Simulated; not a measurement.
**SiC2: a trial structure relaxed**

Aim: relax a trial structure of SiC2 and see where it ends.

Program: an electronic-structure code. Level of theory: DFT PBE, scalar-relativistic, plane waves, PAW. These are calculated values, not measurements.

## (1) The system as given

It takes space group Imm2 (No. 44, orthorhombic). Conventional cell: a = 2.506 Å, b = 4.417 Å, c = 3.815 Å, α = 90.00°, β = 90.00°, γ = 90.00°. Si (site symmetry mm2) is surrounded by 6 C at 1.74 to 1.77 Å. Around C (site symmetry m) lie 3 Si at 1.74 to 1.77 Å.

Structure file:

```xyz
3
Lattice="-1.2530 2.2087 1.9075 1.2530 -2.2087 1.9075 1.2530 2.2087 -1.9075" Properties=species:S:1:pos:R:3 pbc="T T T"
Si    0.0000    0.0000    1.6177
C     0.0000    3.2907    0.2508
C     0.0000    1.1266    0.2508
```

The cell is invented: 3-, 6-connected net, elements by coordination (Imm2, No. 44). Lengths come from tabulated atomic sizes and are only a guess.

## (2) A first look at the guess

Contents of input.yaml:

```yaml
crystal:
  lattice:
    - [-1.25304703, 2.20865283, 1.90745763]
    - [1.25304703, -2.20865283, 1.90745763]
    - [1.25304703, 2.20865283, -1.90745763]
  atoms:
    - { symbol: Si, position: [0.42404588, 0.42404588, 0.0] }
    - { symbol: C, position: [0.81070665, 0.06574088, 0.74496578] }
    - { symbol: C, position: [0.3207751, 0.06574088, 0.25503422] }
basis:
  ecutwfc: 420
kpoints:
  mp_grid: { grid: [8, 8, 8] }
hamiltonian:
  xc: pbe
scf:
  occupations: { method: gaussian, width: 0.1 }
  lower_state_search: "off"
output:
  forces: true
  stress: true
  eigenvalues: true
```

Started as:

```sh
dft run input.yaml --threads 1 --pin off --max-ram 2560MiB --backend cpu --events-out ev --progress --plain --runs-dir out
```

What it wrote (excerpt; [...] marks lines left out):

```text
Warning: RAYON_NUM_THREADS=1 ignored (pool sized by the plan → 1); use --threads N
[...]
Pseudopotentials: kind: paw
Pseudopotential: Si, paw, valence charge 4, recommended cutoff 420 eV (normal), Si.paw
Pseudopotential: C, paw, valence charge 4, recommended cutoff 420 eV (normal), C.paw
Functional definition: PBE
[...]
Crystal: 3 atoms, lattice volume = 21.116 Å³
Basis set: ecut = 420 eV, 421 PW (Γ), exchange–correlation on 48×48×48 points (8 copies of the dense FFT grid, shifted against one another)
Bands: 10, of which v1, the nominal top of the filled ones, is band 6 counted from 1 (5 counted from 0)
Symmetry: 4 space group operations
Space group: Imm2 (ITA 44), of the structure as read, at distance tolerance 2.8e-5 Å
[...]
SCF converged after 6 iterations
Free energy (F): -1129.177732 eV
[...]
E sigma→0 (E₀):  -1129.174724 eV
Entropy (-TS):   -0.006018 eV (-2.006 meV/atom)
Fermi energy:    14.134055 eV
[...]
--- Forces (eV/Å), atoms counted from 1 ---
  atom   1  Si     0.00000000     0.00000000    -0.42478362
  atom   2  C      0.00000000     2.66478407     0.21225598
  atom   3  C      0.00000000    -2.66478407     0.21225598
[...]
--- Stress (GPa, compression-positive) ---
      173.440580       0.000000       0.000000
        0.000000     115.822514       0.000000
        0.000000       0.000000      93.927509
  P = ⅓ Tr σ = 127.7302 GPa (1277.302 kbar)
--- Band table (eV; the first three rows and the last of 95) ---
  k-point 0: bands = ["-5.7136", "7.0917", "7.4576", "7.5549", "13.8823", "15.3505", "16.1145", "16.3384", "18.3902", "24.8211"]
[...]
```

Wall time 2.8 s (1 thread of Arm Neoverse V1, shared host); peak memory 0.29 GiB.

From the probe: pressure 127.7 GPa, largest force 2.67 eV/Å, gap on this mesh none (metal). A guess like this is first relaxed loosely on the coarse mesh.

## (3) Spin check on a coarse mesh

Edit input.yaml of step 2 so:

```diff
@@ -7,4 +7,4 @@
     - { symbol: Si, position: [0.42404588, 0.42404588, 0.0] }
-    - { symbol: C, position: [0.81070665, 0.06574088, 0.74496578] }
-    - { symbol: C, position: [0.3207751, 0.06574088, 0.25503422] }
+    - { symbol: C, position: [0.81070665, 0.06574088, 0.74496578], spin: 1.0 }
+    - { symbol: C, position: [0.3207751, 0.06574088, 0.25503422], spin: 1.0 }
 basis:
@@ -22 +22,4 @@
   eigenvalues: true
+  populations: true
+magnetization:
+  spin_polarized: true
```

Started as:

```sh
dft run input.yaml --threads 1 --pin off --max-ram 2560MiB --backend cpu --events-out ev --progress --plain --runs-dir out
```

What it wrote (excerpt; [...] marks lines left out):

```text
[...]
SCF converged after 16 iterations
Magnetization: 0.0000 μB (6.0000 up, 6.0000 down)
Absolute magnetization: 0.0000 μB (∫|ρ↑−ρ↓|, with the PAW one-centre terms)
Spin contamination: 0.0000 ħ² per cell (⟨S²⟩ above its minimum at these occupations)
Per-site moments (μB) at R_I (Å): [(7.707124777228512e-8, 0.7184184502987379), (7.013974397637948e-7, 0.7184184502987379), (7.013974397726582e-7, 0.7184184502987379)]
[...]
        0.000000       0.000000      93.928243
  P = ⅓ Tr σ = 127.7302 GPa (1277.302 kbar)
--- Band table (eV; the first three rows and the last of 190) ---
  k-point 0 ↑: bands = ["-5.7137", "7.0916", "7.4576", "7.5548", "13.8822", "15.3504", "16.1145", "16.3383", "18.3901", "24.8212", "25.2639"]
[...]
--- Löwdin populations: 3 sites ---
  site symbol       q [e]    m [muB]
     0     Si      2.6905    -0.0000
     1      C      4.5591     0.0000
     2      C      4.5591     0.0000
  spilling = 0.015939 (of n_electrons = 12.000000)
```

Run time: 13 s. Hardware: 1 thread of Arm Neoverse V1, shared host; peak memory 0.31 GiB.

Site by site:

| atom | Löwdin electrons |
| --- | --- |
| Si1 | 2.69 |
| C2 | 4.56 |
| C3 | 4.56 |

The Löwdin counts miss 0.19 of the 12 electrons, which the atomic orbitals do not span, so they are no charges.

The same cell is solved with trial moments on C. The largest site moment that stays is 0.00 μB and the cell's total 0.00 μB. The workflow keeps spin only above 0.25 μB on a site, so the next run goes without spin.

(Part 1 of 3 ends here.)
